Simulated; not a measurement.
**CH5ClGeO2: reading failed and doubtful runs**

Aim: try 3 inputs for CH5ClGeO2 as typed, read how each ends, and find what has to change.

Program: an electronic-structure code, Gaussian basis. Level of theory: the settings change from run to run. These are calculated values, not measurements.

### Step 1. The molecule

The geometry comes from an earlier relaxation with PBE0-D4 in a triple-zeta def2 set; it is a stationary point, not always the lowest conformer.

10 atoms, charge 0, spin multiplicity 1.

Atoms are counted from 1 here; the program's logs count them from 0.

Bond lengths: C1–O2 1.413 Å, C1–H6 1.097 Å, C1–H7 1.091 Å, C1–H8 1.095 Å, O2–Ge3 1.758 Å, Ge3–O4 1.750 Å, Ge3–Cl5 2.153 Å, Ge3–H9 1.526 Å, O4–H10 0.961 Å. Angles: O2–C1–H6 111.8°, O2–C1–H7 107.5°, O2–C1–H8 111.8°, H6–C1–H7 108.3°, H6–C1–H8 108.7°, H7–C1–H8 108.6°, C1–O2–Ge3 121.0°, O2–Ge3–O4 106.3°, O2–Ge3–Cl5 107.2°, O2–Ge3–H9 114.8°, O4–Ge3–Cl5 110.7°, O4–Ge3–H9 108.7°, Cl5–Ge3–H9 109.1°, Ge3–O4–H10 112.6°.

### Step 2. Attempt 1

in.yaml reads:

```yaml
crystal:
  periodic: [true, true, true]
  atoms:
    - {symbol: C, position_ang: [-1.049121, -1.233818, -0.362739]}
    - {symbol: O, position_ang: [0.258450, -0.776817, -0.083684]}
    - {symbol: Ge, position_ang: [0.540274, 0.847820, 0.524862]}
    - {symbol: O, position_ang: [2.271610, 1.097157, 0.475404]}
    - {symbol: Cl, position_ang: [-0.464643, 2.208724, -0.807194]}
    - {symbol: H, position_ang: [-1.666472, -1.281747, 0.542296]}
    - {symbol: H, position_ang: [-0.963650, -2.241701, -0.772614]}
    - {symbol: H, position_ang: [-1.553447, -0.598762, -1.098423]}
    - {symbol: H, position_ang: [0.051372, 1.092172, 1.949958]}
    - {symbol: H, position_ang: [2.658728, 0.835874, -0.364865]}
basis:
  gaussian: {orbitals: def2-TZVP}
total_charge: 1
magnetization: {spin_polarized: true, initial_magnetization: 1}
hamiltonian: {xc: {name: r2SCAN}, dispersion: d3bjatm}
output: {forces: true}
```

Started as:

```sh
> dft run in.yaml --threads 4 --pin off --events-out ev --progress --plain --max-ram 10444MiB
```

The program printed:

```text
Error: YAML parse error: error: line 2 column 3: crystal: missing field `lattice` (a structure is typed as `lattice` and `atoms`, a molecule's as `atoms` in Å alone, or read from a run's directory, `checkpoint`)
 --> <input>:2:3
  |
1 | crystal:
2 |   periodic: [true, true, true]
  |   ^ crystal: missing field `lattice` (a structure is typed as `lattice` and `atoms`, a molecule's as `atoms` in Å alone, or read from a run's directory, `checkpoint`)
3 |   atoms:
4 |     - {symbol: C, position_ang: [-1.049121, -1.233818, -0.362739]}
  |
```

Wall time 0.05 s (4 threads of Intel Xeon Platinum 8259CL at 2.50GHz, shared host).

**Diagnosis.** Refused before any calculation. The molecule is marked periodic without a cell. It also asks for charge 1 and multiplicity 2, another species or state than the molecule above. To mend it, set periodic to false, or give a lattice, and set charge and spin to those of the species named.

### Step 3. Attempt 2

in.yaml reads:

```yaml
crystal:
  periodic: [false, false, false]
  atoms:
    - {symbol: C, position_ang: [-1.030297, -1.116715, -0.286440]}
    - {symbol: O, position_ang: [0.230301, -0.884023, -0.086214]}
    - {symbol: Ge, position_ang: [0.462651, 0.837722, 0.588750]}
    - {symbol: O, position_ang: [2.512805, 0.928199, 0.672660]}
    - {symbol: Cl, position_ang: [-0.541595, 2.311277, -0.788069]}
    - {symbol: H, position_ang: [-1.602110, -1.399933, 0.735745]}
    - {symbol: H, position_ang: [-0.798549, -2.353316, -0.892265]}
    - {symbol: H, position_ang: [-1.662579, -0.908688, -1.093190]}
    - {symbol: H, position_ang: [0.321037, 1.257675, 1.840155]}
    - {symbol: H, position_ang: [2.548630, 1.183343, -0.460767]}
basis:
  gaussian: {orbitals: def2-SVP}
magnetization: {spin_polarized: true, initial_magnetization: 2}
hamiltonian: {xc: {name: B3LYP-D3}}
correlation: {electrons: outside_noble_gas}
```

Launched as before.

The program printed:

```text
Error: YAML parse error: error: line 17 column 19: hamiltonian.xc: no functional is named "B3LYP-D3"; the names, which are not case-sensitive, are SVWN5, SPW92, PBE, PBE0, PBEsol, revPBE, revPBE0, RPBE, rPW86-PBE, HSE06, wPBEh, LC-wPBE, HISS, HF, BLYP, B3LYP, B3LYP5, BHLYP, CAM-B3LYP, r2SCAN, r2SCANh, r2SCAN0, r2SCAN50, B97, wB97, wB97X, wB97X-V, B97M-V, wB97M-V, B2PLYP, B2GP-PLYP, PBE0-DH, PBE-QIDH
  --> <input>:17:19
   |
15 |   gaussian: {orbitals: def2-SVP}
16 | magnetization: {spin_polarized: true, initial_magnetization: 2}
17 | hamiltonian: {xc: {name: B3LYP-D3}}
   |                   ^ hamiltonian.xc: no functional is named "B3LYP-D3"; the names, which are not case-sensitive, are SVWN5, SPW92, PBE, PBE0, PBEsol, revPBE, revPBE0, RPBE, rPW86-PBE, HSE06, wPBEh, LC-wPBE, HISS, HF, BLYP, B3LYP, B3LYP5, BHLYP, CAM-B3LYP, r2SCAN, r2SCANh, r2SCAN0, r2SCAN50, B97, wB97, wB97X, wB97X-V, B97M-V, wB97M-V, B2PLYP, B2GP-PLYP, PBE0-DH, PBE-QIDH
18 | correlation: {electrons: outside_noble_gas}
   |
```

It took 0.05 s on 4 threads of Intel Xeon Platinum 8259CL at 2.50GHz, shared host.

**Diagnosis.** Refused before any calculation. The method's name isn't one that the program takes here. It also asks for charge 0 and multiplicity 3, another species or state than the molecule above. Its coordinates are also moved off the relaxed structure. To mend it, name a functional that the program knows, and set charge and spin to those of the species named.

### Step 4. Attempt 3

in.yaml reads:

```yaml
crystal:
  periodic: [false, false, false]
  atoms:
    - {symbol: C, position_ang: [-1.049121, -1.233818, -0.362739]}
    - {symbol: O, position_ang: [0.258450, -0.776817, -0.083684]}
    - {symbol: Ge, position_ang: [0.540274, 0.847820, 0.524862]}
    - {symbol: O, position_ang: [2.271610, 1.097157, 0.475404]}
    - {symbol: Cl, position_ang: [-0.464643, 2.208724, -0.807194]}
    - {symbol: H, position_ang: [-1.666472, -1.281747, 0.542296]}
    - {symbol: H, position_ang: [-0.963650, -2.241701, -0.772614]}
    - {symbol: H, position_ang: [-1.553447, -0.598762, -1.098423]}
    - {symbol: H, position_ang: [0.051372, 1.092172, 1.949958]}
    - {symbol: H, position_ang: [2.658728, 0.835874, -0.364865]}
basis:
  gaussian: {orbitals: def2-mTZVP}
hamiltonian: {xc: {name: PBE}, dispersion: d3bj}
kpoints: {mp_grid: {grid: [2, 2, 2]}}
output: {forces: true}
```

The command is unchanged.

The program printed:

```text
Error: invalid value for `basis.gaussian`: such a run doesn't read kpoints; remove what it names
```

It took 0.05 s on 4 threads of Intel Xeon Platinum 8259CL at 2.50GHz, shared host.

Diagnosis: The program refused the input. The input holds a key that doesn't belong there. 

### Step 5. How the tries ended

```tsv
attempt	level	ended	cause	time
1	r2SCAN/def2-TZVP	refused	the molecule is marked periodic without a cell	0.05 s
2	B3LYP-D3/def2-SVP	refused	the method's name isn't one that the program takes here	0.05 s
3	PBE/def2-mTZVP	refused	the input holds a key that doesn't belong there	0.05 s
```

In words: 3 refused. A refusal costs next to no computing time.
